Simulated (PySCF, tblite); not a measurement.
# CH4Ge: diradical character, part 2 of 3

tblite 0.8.0 and PySCF 2.14.0. Atoms count from 0. Earlier steps stand in the parts before.

## (9) Diradical character: LC-wPBE/def2-TZVP, geometry of multiplicity 3

Job settings and geometry (Å):

```
{"job": {"kind": "bs", "xc": "LC-wPBE", "basis": "def2-TZVP", "rks": true, "grid": 1}, "charge": 0, "high_spin_multiplicity": 3}
C      1.300970    -0.393168    -0.237965
Ge    -0.530554     0.042015     0.017322
H      2.343465    -0.113759    -0.071488
H     -0.945273    -0.212446     1.481073
H     -1.381471    -0.844214    -0.907139
H     -0.780992     1.525651    -0.324952
```

Method: LC-wPBE/def2-TZVP high-spin, broken-symmetry and restricted single points, gas phase.

Log:

```text
high-spin state, multiplicity 3
final grid: 22488 points
cycle   1  E = -2117.0768993821  dE = -1.979e-02  |g| = 1.837e-01  |ddm| = 1.873e-01
cycle   2  E = -2117.0772880541  dE = -3.887e-04  |g| = 1.765e-01  |ddm| = 1.403e-01
cycle   3  E = -2117.0810689772  dE = -3.781e-03  |g| = 1.027e-02  |ddm| = 6.227e-02
cycle   4  E = -2117.0811248752  dE = -5.590e-05  |g| = 2.445e-03  |ddm| = 1.012e-02
cycle   5  E = -2117.0811322690  dE = -7.394e-06  |g| = 8.531e-04  |ddm| = 3.763e-03
cycle   6  E = -2117.0811334830  dE = -1.214e-06  |g| = 3.153e-04  |ddm| = 1.834e-03
cycle   7  E = -2117.0811337102  dE = -2.273e-07  |g| = 9.793e-05  |ddm| = 5.991e-04
cycle   8  E = -2117.0811336253  dE =  8.493e-08  |g| = 2.830e-05  |ddm| = 3.034e-04
cycle   9  E = -2117.0811336273  dE = -2.039e-09  |g| = 1.002e-05  |ddm| = 9.830e-05
converged SCF energy = -2117.0811336273

broken-symmetry state, M_S = 0, start: spins of the second site flipped
final grid: 22488 points
cycle   1  E = -2117.0620586460  dE = -4.605e-03  |g| = 2.121e-02  |ddm| = 4.812e-02
cycle   2  E = -2117.0624414077  dE = -3.828e-04  |g| = 6.581e-03  |ddm| = 1.702e-02
cycle   3  E = -2117.0625054631  dE = -6.406e-05  |g| = 2.856e-03  |ddm| = 9.811e-03
cycle   4  E = -2117.0625173902  dE = -1.193e-05  |g| = 1.361e-03  |ddm| = 3.183e-03
cycle   5  E = -2117.0625281650  dE = -1.077e-05  |g| = 8.708e-04  |ddm| = 4.486e-03
cycle   6  E = -2117.0625308724  dE = -2.707e-06  |g| = 6.837e-04  |ddm| = 1.588e-03
cycle   7  E = -2117.0625342843  dE = -3.412e-06  |g| = 5.970e-04  |ddm| = 2.157e-03
cycle   8  E = -2117.0625367973  dE = -2.513e-06  |g| = 5.909e-04  |ddm| = 1.606e-03
cycle   9  E = -2117.0625383437  dE = -1.546e-06  |g| = 5.927e-04  |ddm| = 9.878e-04
cycle  10  E = -2117.0625348857  dE =  3.458e-06  |g| = 5.872e-04  |ddm| = 2.191e-03
cycle  11  E = -2117.0624914413  dE =  4.344e-05  |g| = 5.483e-04  |ddm| = 3.025e-02
cycle  12  E = -2117.0624848421  dE =  6.599e-06  |g| = 5.216e-04  |ddm| = 5.158e-03
cycle  13  E = -2117.0624096793  dE =  7.516e-05  |g| = 1.780e-03  |ddm| = 8.333e-02
cycle  14  E = -2117.0624099729  dE = -2.936e-07  |g| = 1.901e-03  |ddm| = 1.353e-03
cycle  15  E = -2117.0623994989  dE =  1.047e-05  |g| = 1.961e-03  |ddm| = 3.991e-02
cycle  16  E = -2117.0623998979  dE = -3.989e-07  |g| = 1.833e-03  |ddm| = 1.993e-03
cycle  17  E = -2117.0624001046  dE = -2.067e-07  |g| = 1.784e-03  |ddm| = 2.724e-04
cycle  18  E = -2117.0624001550  dE = -5.043e-08  |g| = 1.753e-03  |ddm| = 1.094e-03
cycle  19  E = -2117.0624066474  dE = -6.492e-06  |g| = 5.260e-04  |ddm| = 2.237e-02
cycle  20  E = -2117.0624030047  dE =  3.643e-06  |g| = 5.274e-04  |ddm| = 1.782e-02
cycle  21  E = -2117.0624027308  dE =  2.739e-07  |g| = 5.912e-05  |ddm| = 3.957e-03
cycle  22  E = -2117.0624026231  dE =  1.077e-07  |g| = 3.117e-05  |ddm| = 4.818e-03
cycle  23  E = -2117.0624025227  dE =  1.004e-07  |g| = 9.082e-06  |ddm| = 6.917e-04
cycle  24  E = -2117.0624025223  dE =  3.838e-10  |g| = 8.997e-06  |ddm| = 2.136e-04
converged SCF energy = -2117.0624025223

<S^2> high spin = 2.0108, broken symmetry = 1.0062
E(HS) - E(BS) = -4111.00 cm-1
J_noodleman = 4111.00 cm-1
J_unprojected = 2055.50 cm-1
J_yamaguchi = 4092.38 cm-1

restricted closed-shell singlet
final grid: 22488 points
cycle   1  E = -2117.0232711782  dE = -6.939e-03  |g| = 3.783e-02  |ddm| = 1.672e-01
cycle   2  E = -2117.0237998618  dE = -5.287e-04  |g| = 1.523e-02  |ddm| = 4.384e-02
cycle   3  E = -2117.0238986640  dE = -9.880e-05  |g| = 6.275e-03  |ddm| = 2.013e-02
cycle   4  E = -2117.0239233247  dE = -2.466e-05  |g| = 2.556e-03  |ddm| = 9.758e-03
cycle   5  E = -2117.0239262719  dE = -2.947e-06  |g| = 1.046e-03  |ddm| = 3.567e-03
cycle   6  E = -2117.0239268290  dE = -5.572e-07  |g| = 3.280e-04  |ddm| = 1.403e-03
cycle   7  E = -2117.0239271526  dE = -3.236e-07  |g| = 2.703e-04  |ddm| = 9.615e-04
cycle   8  E = -2117.0239275304  dE = -3.778e-07  |g| = 2.459e-04  |ddm| = 1.097e-03
cycle   9  E = -2117.0239284364  dE = -9.060e-07  |g| = 1.721e-04  |ddm| = 3.782e-03
cycle  10  E = -2117.0239291832  dE = -7.468e-07  |g| = 4.577e-05  |ddm| = 6.413e-03
cycle  11  E = -2117.0239292569  dE = -7.364e-08  |g| = 8.558e-06  |ddm| = 1.440e-03
cycle  12  E = -2117.0239292572  dE = -3.888e-10  |g| = 2.956e-06  |ddm| = 1.533e-04
converged SCF energy = -2117.0239292572
```

Run time: 18 s. Hardware: 1 thread of Arm Neoverse V1, shared host; peak memory 0.39 GiB.

In short:

| quantity | value |
| --- | --- |
| J (Yamaguchi) | 4092 cm⁻¹ |
| low less high spin, projected | 23.5 kcal/mol |
| closed shell less high spin (no spin gap: the broken-symmetry state lies far lower) | 35.9 kcal/mol |

## (10) Diradical character: CASSCF and SC-NEVPT2/LANL2DZ (2,2), geometry of multiplicity 3

Job settings and geometry (Å):

```
{"job": {"kind": "cas", "basis": "LANL2DZ", "active": "natural", "max": 8, "x2c": false, "orbitals": "low"}, "charge": 0, "high_spin_multiplicity": 3}
C      1.300970    -0.393168    -0.237965
Ge    -0.530554     0.042015     0.017322
H      2.343465    -0.113759    -0.071488
H     -0.945273    -0.212446     1.481073
H     -1.381471    -0.844214    -0.907139
H     -0.780992     1.525651    -0.324952
```

With the program's defaults for keys left out, this is: CASSCF and SC-NEVPT2/LANL2DZ spin states, gas phase.

Log:

```text
start orbitals: natural orbitals of the high-spin HF determinant (converged)
active space: 2 electrons in 2 orbitals, 6 closed; orbitals optimised for multiplicities 1
macro   0  E = -43.6399412200  dE =  0.000e+00  |g| = 1.005e-01
macro   1  E = -43.6427687264  dE = -2.828e-03  |g| = 4.783e-02
macro   2  E = -43.6434292209  dE = -6.605e-04  |g| = 1.021e-02
macro   3  E = -43.6434574125  dE = -2.819e-05  |g| = 3.507e-03
macro   4  E = -43.6434623883  dE = -4.976e-06  |g| = 1.198e-03
macro   5  E = -43.6434630219  dE = -6.336e-07  |g| = 6.246e-04
macro   6  E = -43.6434631781  dE = -1.562e-07  |g| = 1.841e-04
macro   7  E = -43.6434631888  dE = -1.065e-08  |g| = 6.348e-05
CASSCF converged, mean energy = -43.6434631888
2S+1 = 3  root 0  E(CAS) = -43.69533521  E(NEVPT2) = -43.80234126  occupations 1.000 1.000
2S+1 = 1  root 0  E(CAS) = -43.64346319  E(NEVPT2) = -43.74669061  occupations 1.434 0.566
2S+1 = 1  root 1  E(CAS) = -43.63930806  E(NEVPT2) = -43.74239534  occupations 1.013 0.987
2S+1 = 1  root 2  E(CAS) = -43.58126769  E(NEVPT2) = -43.69806292  occupations 1.434 0.566
D(spin-spin) = 0.6949 cm-1, E/D = 0.019
```

It took 0.4 s on 1 thread of Arm Neoverse V1, shared host; peak memory 0.39 GiB.

J and the spin gap of this run are not to be taken as properties: the orbitals were optimised for multiplicity 1 alone, so the other state lies too high.

## (11) Diradical character: CASSCF and SC-NEVPT2/def2-TZVP (2,2), geometry of multiplicity 3

Job settings and geometry (Å):

```
{"job": {"kind": "cas", "basis": "def2-TZVP", "active": "magnetic", "fc": false}, "charge": 0, "high_spin_multiplicity": 3}
C      1.300970    -0.393168    -0.237965
Ge    -0.530554     0.042015     0.017322
H      2.343465    -0.113759    -0.071488
H     -0.945273    -0.212446     1.481073
H     -1.381471    -0.844214    -0.907139
H     -0.780992     1.525651    -0.324952
```

With the program's defaults for keys left out, this is: CASSCF and SC-NEVPT2/def2-TZVP spin states, gas phase.

Log:

```text
start orbitals: natural orbitals of the high-spin HF determinant (converged)
active space: 2 electrons in 2 orbitals, 20 closed; orbitals optimised for multiplicities 3 1
macro   0  E = -2115.4373941062  dE =  0.000e+00  |g| = 1.282e-01
macro   1  E = -2115.4398189449  dE = -2.425e-03  |g| = 3.621e-02
macro   2  E = -2115.4401072936  dE = -2.883e-04  |g| = 1.098e-02
macro   3  E = -2115.4401241642  dE = -1.687e-05  |g| = 4.376e-03
macro   4  E = -2115.4401266361  dE = -2.472e-06  |g| = 1.857e-03
macro   5  E = -2115.4401267656  dE = -1.296e-07  |g| = 1.041e-03
macro   6  E = -2115.4401268017  dE = -3.606e-08  |g| = 1.597e-04
CASSCF converged, mean energy = -2115.4401268017
2S+1 = 3  root 0  E(CAS) = -2115.46383776  E(NEVPT2) = -2115.99908919  occupations 1.000 1.000
2S+1 = 1  root 0  E(CAS) = -2115.41641585  E(NEVPT2) = -2115.95608214  occupations 1.487 0.513
2S+1 = 1  root 1  E(CAS) = -2115.39947601  E(NEVPT2) = -2115.95095260  occupations 1.026 0.974
2S+1 = 1  root 2  E(CAS) = -2115.34268594  E(NEVPT2) = -2115.89903515  occupations 1.488 0.512
D(spin-spin) = 0.6958 cm-1, E/D = 0.041
D(spin-orbit) = 0.0419 cm-1, D(total) = 0.7317 cm-1, E/D = 0.041
```

Wall time 4.1 s (1 thread of Arm Neoverse V1, shared host); peak memory 0.39 GiB.

In short:

| quantity | value |
| --- | --- |
| J (CASSCF) | 5204 cm⁻¹ |
| J (NEVPT2) | 4719 cm⁻¹ |
| low less high spin (NEVPT2) | 27.0 kcal/mol |
| diradical index y0 | 0.51 |
| zero-field D | 0.732 cm⁻¹ |

## (12) Diradical character: CASSCF and SC-NEVPT2/def2-TZVP (2,2), geometry of multiplicity 1

Job settings and geometry (Å):

```
{"job": {"kind": "cas", "basis": "def2-TZVP", "active": "magnetic"}, "charge": 0, "high_spin_multiplicity": 3}
C      1.301031    -0.352923    -0.226078
Ge    -0.532753     0.043325     0.022565
H      2.361850    -0.127278    -0.104346
H     -0.944033    -0.225882     1.485913
H     -1.365320    -0.856646    -0.906965
H     -0.814630     1.523483    -0.314239
```

With the program's defaults for keys left out, this is: CASSCF and SC-NEVPT2/def2-TZVP spin states, gas phase.

Log:

```text
start orbitals: natural orbitals of the high-spin HF determinant (converged)
active space: 2 electrons in 2 orbitals, 20 closed; orbitals optimised for multiplicities 3 1
macro   0  E = -2115.4366142347  dE =  0.000e+00  |g| = 1.191e-01
macro   1  E = -2115.4387721577  dE = -2.158e-03  |g| = 3.445e-02
macro   2  E = -2115.4390338919  dE = -2.617e-04  |g| = 1.056e-02
macro   3  E = -2115.4390500746  dE = -1.618e-05  |g| = 4.285e-03
macro   4  E = -2115.4390523727  dE = -2.298e-06  |g| = 1.733e-03
macro   5  E = -2115.4390524599  dE = -8.721e-08  |g| = 9.818e-04
macro   6  E = -2115.4390524805  dE = -2.067e-08  |g| = 7.746e-05
CASSCF converged, mean energy = -2115.4390524805
2S+1 = 3  root 0  E(CAS) = -2115.46321144  E(NEVPT2) = -2115.83239024  occupations 1.000 1.000
2S+1 = 1  root 0  E(CAS) = -2115.41489353  E(NEVPT2) = -2115.78821407  occupations 1.393 0.607
2S+1 = 1  root 1  E(CAS) = -2115.40209435  E(NEVPT2) = -2115.78481808  occupations 1.032 0.968
2S+1 = 1  root 2  E(CAS) = -2115.34839702  E(NEVPT2) = -2115.73536133  occupations 1.394 0.606
D(spin-spin) = 0.6968 cm-1, E/D = 0.030
D(spin-orbit) = 0.0447 cm-1, D(total) = 0.7361 cm-1, E/D = 0.031
```

Run time: 3.7 s. Hardware: 1 thread of Arm Neoverse V1, shared host; peak memory 0.39 GiB.

From this job:

| quantity | value |
| --- | --- |
| J (CASSCF) | 5302 cm⁻¹ |
| J (NEVPT2) | 4848 cm⁻¹ |
| low less high spin (NEVPT2) | 27.7 kcal/mol |
| diradical index y0 | 0.61 |
| zero-field D | 0.736 cm⁻¹ |

## (13) Diradical character: CASSCF and SC-NEVPT2/def2-TZVP (4,4), geometry of multiplicity 1

Job settings and geometry (Å):

```
{"job": {"kind": "cas", "basis": "def2-TZVP", "active": "natural", "max": 6, "thr": 0.006, "orbitals": "high"}, "charge": 0, "high_spin_multiplicity": 3}
C      1.301031    -0.352923    -0.226078
Ge    -0.532753     0.043325     0.022565
H      2.361850    -0.127278    -0.104346
H     -0.944033    -0.225882     1.485913
H     -1.365320    -0.856646    -0.906965
H     -0.814630     1.523483    -0.314239
```

With the program's defaults for keys left out, this is: CASSCF and SC-NEVPT2/def2-TZVP spin states, gas phase.

Log:

```text
start orbitals: natural orbitals of the high-spin HF determinant (converged)
active space: 4 electrons in 4 orbitals, 19 closed; orbitals optimised for multiplicities 3
macro   0  E = -2115.4782815490  dE =  0.000e+00  |g| = 2.291e-02
macro   1  E = -2115.4786557691  dE = -3.742e-04  |g| = 8.218e-03
macro   2  E = -2115.4788394420  dE = -1.837e-04  |g| = 6.913e-03
macro   3  E = -2115.4788835822  dE = -4.414e-05  |g| = 4.818e-03
macro   4  E = -2115.4789142480  dE = -3.067e-05  |g| = 2.805e-03
macro   5  E = -2115.4789291870  dE = -1.494e-05  |g| = 3.308e-03
macro   6  E = -2115.4789716569  dE = -4.247e-05  |g| = 5.326e-03
macro   7  E = -2115.4791045172  dE = -1.329e-04  |g| = 1.805e-02
macro   8  E = -2115.4792537415  dE = -1.492e-04  |g| = 1.730e-02
macro   9  E = -2115.4785880765  step rejected
macro  10  E = -2115.4796505180  dE = -3.968e-04  |g| = 1.522e-02
macro  11  E = -2115.4797629437  dE = -1.124e-04  |g| = 8.813e-03
macro  12  E = -2115.4796371311  step rejected
macro  13  E = -2115.4798045802  dE = -4.164e-05  |g| = 7.626e-03
macro  14  E = -2115.4798241887  dE = -1.961e-05  |g| = 2.819e-03
macro  15  E = -2115.4798278799  dE = -3.691e-06  |g| = 1.310e-03
macro  16  E = -2115.4798284573  dE = -5.774e-07  |g| = 7.762e-04
macro  17  E = -2115.4798285744  dE = -1.171e-07  |g| = 3.339e-04
macro  18  E = -2115.4798286069  dE = -3.253e-08  |g| = 2.952e-04
CASSCF converged, mean energy = -2115.4798286069
2S+1 = 3  root 0  E(CAS) = -2115.47982861  E(NEVPT2) = -2115.83033621  occupations 1.979 1.000 1.000 0.021
2S+1 = 3  root 1  E(CAS) = -2115.12564454  E(NEVPT2) = -2115.54986613  occupations 1.744 1.124 1.000 0.132
2S+1 = 1  root 0  E(CAS) = -2115.41661297  E(NEVPT2) = -2115.78402623  occupations 1.989 1.399 0.601 0.011
2S+1 = 1  root 1  E(CAS) = -2115.41372610  E(NEVPT2) = -2115.78158670  occupations 1.990 1.035 0.965 0.010
2S+1 = 1  root 2  E(CAS) = -2115.36892345  E(NEVPT2) = -2115.73668264  occupations 1.967 1.415 0.606 0.012
D(spin-spin) = 0.8257 cm-1, E/D = 0.016
D(spin-orbit) = 0.0488 cm-1, D(total) = 0.8689 cm-1, E/D = 0.014
```

Wall time 3.2 s (1 thread of Arm Neoverse V1, shared host); peak memory 0.39 GiB.

J and the spin gap of this run are not to be taken as properties: the orbitals were optimised for multiplicity 3 alone, so the other state lies too high.

## (14) Diradical character: HF/def2-TZVP, geometry of multiplicity 1

Job settings and geometry (Å):

```
{"job": {"kind": "bs", "xc": "HF", "basis": "def2-TZVP", "rks": true, "grid": 1}, "charge": 0, "high_spin_multiplicity": 3}
C      1.301031    -0.352923    -0.226078
Ge    -0.532753     0.043325     0.022565
H      2.361850    -0.127278    -0.104346
H     -0.944033    -0.225882     1.485913
H     -1.365320    -0.856646    -0.906965
H     -0.814630     1.523483    -0.314239
```

With the program's defaults for keys left out, this is: HF/def2-TZVP high-spin, broken-symmetry and restricted single points, gas phase.

Log:

```text
high-spin state, multiplicity 3
final grid: 45736 points
cycle   1  E = -2115.4048917922  dE = -8.570e-01  |g| = 2.915e-01  |ddm| = 1.273e+00
cycle   2  E = -2115.4598002757  dE = -5.491e-02  |g| = 1.796e-01  |ddm| = 3.432e-01
cycle   3  E = -2115.4689181121  dE = -9.118e-03  |g| = 5.009e-02  |ddm| = 9.593e-02
cycle   4  E = -2115.4724660881  dE = -3.548e-03  |g| = 1.742e-02  |ddm| = 8.222e-02
cycle   5  E = -2115.4729718471  dE = -5.058e-04  |g| = 8.789e-03  |ddm| = 2.828e-02
cycle   6  E = -2115.4731289460  dE = -1.571e-04  |g| = 3.052e-03  |ddm| = 1.926e-02
cycle   7  E = -2115.4731482158  dE = -1.927e-05  |g| = 9.360e-04  |ddm| = 7.358e-03
cycle   8  E = -2115.4731500353  dE = -1.819e-06  |g| = 2.809e-04  |ddm| = 2.288e-03
cycle   9  E = -2115.4731502195  dE = -1.843e-07  |g| = 1.027e-04  |ddm| = 7.658e-04
cycle  10  E = -2115.4731502486  dE = -2.910e-08  |g| = 4.371e-05  |ddm| = 3.150e-04
cycle  11  E = -2115.4731502540  dE = -5.385e-09  |g| = 1.266e-05  |ddm| = 1.628e-04
converged SCF energy = -2115.4731502540

broken-symmetry state, M_S = 0, start: spins of the second site flipped
final grid: 22488 points
cycle   1  E = -2115.4441715662  dE = -9.353e-03  |g| = 3.488e-02  |ddm| = 6.950e-02
cycle   2  E = -2115.4451112817  dE = -9.397e-04  |g| = 1.168e-02  |ddm| = 2.368e-02
cycle   3  E = -2115.4452725138  dE = -1.612e-04  |g| = 3.129e-03  |ddm| = 1.394e-02
cycle   4  E = -2115.4452886182  dE = -1.610e-05  |g| = 1.796e-03  |ddm| = 3.690e-03
cycle   5  E = -2115.4452994818  dE = -1.086e-05  |g| = 8.621e-04  |ddm| = 4.147e-03
cycle   6  E = -2115.4453019244  dE = -2.443e-06  |g| = 6.216e-04  |ddm| = 1.531e-03
cycle   7  E = -2115.4453038594  dE = -1.935e-06  |g| = 4.804e-04  |ddm| = 1.533e-03
cycle   8  E = -2115.4453055183  dE = -1.659e-06  |g| = 4.530e-04  |ddm| = 1.409e-03
cycle   9  E = -2115.4453066169  dE = -1.099e-06  |g| = 4.521e-04  |ddm| = 9.255e-04
cycle  10  E = -2115.4453068890  dE = -2.721e-07  |g| = 4.525e-04  |ddm| = 2.284e-04
cycle  11  E = -2115.4453029577  dE =  3.931e-06  |g| = 4.452e-04  |ddm| = 3.329e-03
cycle  12  E = -2115.4452797484  dE =  2.321e-05  |g| = 4.265e-04  |ddm| = 2.122e-02
cycle  13  E = -2115.4452767273  dE =  3.021e-06  |g| = 4.141e-04  |ddm| = 3.016e-03
cycle  14  E = -2115.4452389809  dE =  3.775e-05  |g| = 9.569e-04  |ddm| = 4.525e-02
cycle  15  E = -2115.4452397120  dE = -7.310e-07  |g| = 1.232e-03  |ddm| = 1.946e-03
cycle  16  E = -2115.4452126576  dE =  2.705e-05  |g| = 2.418e-03  |ddm| = 5.321e-02
cycle  17  E = -2115.4452145342  dE = -1.877e-06  |g| = 2.371e-03  |ddm| = 6.951e-03
cycle  18  E = -2115.4452140409  dE =  4.933e-07  |g| = 2.357e-03  |ddm| = 2.152e-03
cycle  19  E = -2115.4452136930  dE =  3.479e-07  |g| = 2.342e-03  |ddm| = 1.682e-03
cycle  20  E = -2115.4452185437  dE = -4.851e-06  |g| = 1.674e-03  |ddm| = 9.077e-03
cycle  21  E = -2115.4452206662  dE = -2.123e-06  |g| = 7.704e-04  |ddm| = 1.385e-03
cycle  22  E = -2115.4452166772  dE =  3.989e-06  |g| = 9.373e-05  |ddm| = 1.808e-02
cycle  23  E = -2115.4452152954  dE =  1.382e-06  |g| = 1.838e-04  |ddm| = 1.070e-02
cycle  24  E = -2115.4452149352  dE =  3.602e-07  |g| = 5.537e-05  |ddm| = 8.216e-03
cycle  25  E = -2115.4452149420  dE = -6.764e-09  |g| = 1.521e-05  |ddm| = 3.206e-03
converged SCF energy = -2115.4452149420

<S^2> high spin = 2.0272, broken symmetry = 1.0128
E(HS) - E(BS) = -6131.09 cm-1
J_noodleman = 6131.09 cm-1
J_unprojected = 3065.55 cm-1
J_yamaguchi = 6043.79 cm-1

restricted closed-shell singlet
final grid: 22488 points
cycle   1  E = -2115.3962911800  dE = -8.119e-03  |g| = 3.791e-02  |ddm| = 1.808e-01
cycle   2  E = -2115.3970262190  dE = -7.350e-04  |g| = 1.332e-02  |ddm| = 5.229e-02
cycle   3  E = -2115.3971669195  dE = -1.407e-04  |g| = 6.345e-03  |ddm| = 2.779e-02
cycle   4  E = -2115.3971942141  dE = -2.729e-05  |g| = 1.587e-03  |ddm| = 1.355e-02
cycle   5  E = -2115.3971952290  dE = -1.015e-06  |g| = 5.422e-04  |ddm| = 2.628e-03
cycle   6  E = -2115.3971953220  dE = -9.304e-08  |g| = 1.097e-04  |ddm| = 9.527e-04
cycle   7  E = -2115.3971953345  dE = -1.250e-08  |g| = 4.792e-05  |ddm| = 4.082e-04
cycle   8  E = -2115.3971953398  dE = -5.294e-09  |g| = 3.673e-05  |ddm| = 1.608e-04
converged SCF energy = -2115.3971953398
```

Run time: 2.6 s. Hardware: 1 thread of Arm Neoverse V1, shared host; peak memory 0.39 GiB.

In short:

| quantity | value |
| --- | --- |
| J (Yamaguchi) | 6044 cm⁻¹ |
| low less high spin, projected | 35.0 kcal/mol |
| closed shell less high spin (no spin gap: the broken-symmetry state lies far lower) | 47.7 kcal/mol |

(Part 2 of 3 ends here.)
